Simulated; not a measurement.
# CH6BFSi: vertical energies of changing the electron count from a Python script

Wanted for CH6BFSi: vertical energies of changing the electron count. SMILES: CB[SiH2]F.

Program: an electronic-structure code through its Python package. Level of theory: Hartree-Fock/def2-TZVPP. These are calculated values, not measurements.

### 1 The structure

Bond lengths: C1–B2 1.534 Å, B2–Si3 1.913 Å, Si3–F4 1.758 Å, C1–H5 1.102 Å, C1–H6 1.121 Å, C1–H7 1.151 Å, B2–H8 1.191 Å, Si3–H9 1.472 Å, Si3–H10 1.469 Å. Angles (14 of 15 angles, heavy atoms first): C1–B2–Si3 118.5°, B2–Si3–F4 110.5°, C1–B2–H8 122.6°, Si3–B2–H8 118.9°, B2–C1–H5 112.5°, B2–C1–H6 113.6°, B2–C1–H7 109.3°, B2–Si3–H9 111.6°, B2–Si3–H10 111.1°, F4–Si3–H9 108.0°, F4–Si3–H10 105.1°, H5–C1–H6 110.7°, H5–C1–H7 106.2°, H6–C1–H7 104.1°.

The script holds or builds the structure itself.

### 2 The code

ch6bfsi.py reads:

```python
"""Vertical ionisation energy of CH6BFSi."""

import dft as az


def total_energy(molecule, charge=0, unpaired=0):
    calc = (
        molecule.calculation()
        .basis(gaussian="def2-TZVPP")
        .functional("HF")
    )
    if charge:
        calc = calc.charge(charge)
    if unpaired:
        calc = calc.spin("collinear", total=unpaired)
    return calc.run().report["free_energy_ev"]

GEOMETRY = """
C    -1.12120    0.94530    0.02080
B    -0.09300    0.09540   -0.73580
Si    1.07780   -1.03250    0.27310
F     2.09830   -0.06980    1.33170
H    -1.85040    0.33090    0.57420
H    -0.65930    1.71330    0.69350
H    -1.73080    1.56500   -0.73370
H     0.02630    0.13690   -1.92030
H     0.32650   -1.98450    1.10700
H     2.00880   -1.75120   -0.60760
"""

ch6bfsi = az.Crystal.molecule()
for line in GEOMETRY.strip().splitlines():
    symbol, *xyz = line.split()
    ch6bfsi = ch6bfsi.atom(symbol, [float(v) for v in xyz])

# delta-SCF style differences, no relaxation
parent = total_energy(ch6bfsi, 0, 0)
cation = total_energy(ch6bfsi, 1, 1)
print(f"E(N)   = {parent:.5f} eV")
print(f"E(N-1) = {cation:.5f} eV  (1 unpaired)")
print(f"vertical ionisation energy {cation - parent:.3f} eV")
```

### 3 The input behind the calls

The engine receives this input (first run):

```yaml
crystal:
  periodic: [false, false, false]
  atoms:
    - { symbol: C, position_ang: [-1.1212, 0.9453, 0.0208] }
    - { symbol: B, position_ang: [-0.093, 0.0954, -0.7358] }
    - { symbol: Si, position_ang: [1.0778, -1.0325, 0.2731] }
    - { symbol: F, position_ang: [2.0983, -0.0698, 1.3317] }
    - { symbol: H, position_ang: [-1.8504, 0.3309, 0.5742] }
    - { symbol: H, position_ang: [-0.6593, 1.7133, 0.6935] }
    - { symbol: H, position_ang: [-1.7308, 1.565, -0.7337] }
    - { symbol: H, position_ang: [0.0263, 0.1369, -1.9203] }
    - { symbol: H, position_ang: [0.3265, -1.9845, 1.107] }
    - { symbol: H, position_ang: [2.0088, -1.7512, -0.6076] }
basis:
  gaussian:
    orbitals: def2-TZVPP
hamiltonian:
  xc: hf
```

### 4 The run

The run is started by

```bash
python ch6bfsi.py
```

Log:

```text
E(N)   = -12367.90714 eV
E(N-1) = -12357.90120 eV  (1 unpaired)
vertical ionisation energy 10.006 eV
```

Wall time 16 s (1 thread of Arm Neoverse V2, shared host); peak memory 0.6 GiB.

### 5 What changed from run to run

The engine's inputs for the other runs:

Run 2, against run 1:

```diff
@@ -18,0 +19,4 @@
+magnetization:
+  spin_polarized: true
+  initial_magnetization: 1.0
+total_charge: 1.0
```

### 6 The engine's runs

The 2 runs, in the order started:

| run | system | unpaired or total moment | energy (eV) | <S²> | SCF cycles | CPU time (s) |
| --- | --- | --- | --- | --- | --- | --- |
| 1 | CH6BFSi | not set | -12367.9071 | 0.00 | 12 | 2.3 |
| 2 | CH6BFSi, charge +1 | 1 | -12357.9012 | 0.76 | 47 | 13 |

Totals carry meaning only in balanced differences at one level of theory.

### 7 Summary of results

| quantity | value |
| --- | --- |
| vertical ionisation energy | 10.006 eV |
| runs compared | 2 |

In words: The ionisation energy is a difference of two total energies at the neutral geometry. At this unrelaxed geometry removing an electron costs 10.01 eV. Reading the output:
- The geometry is a force-field or estimated start, not a minimum of this method, and the basis set is short of its limit. All parts are taken at fixed geometry, without zero-point energy. At an unrelaxed start these energies can be a whole eV from those at the minimum, and a small affinity can change sign.
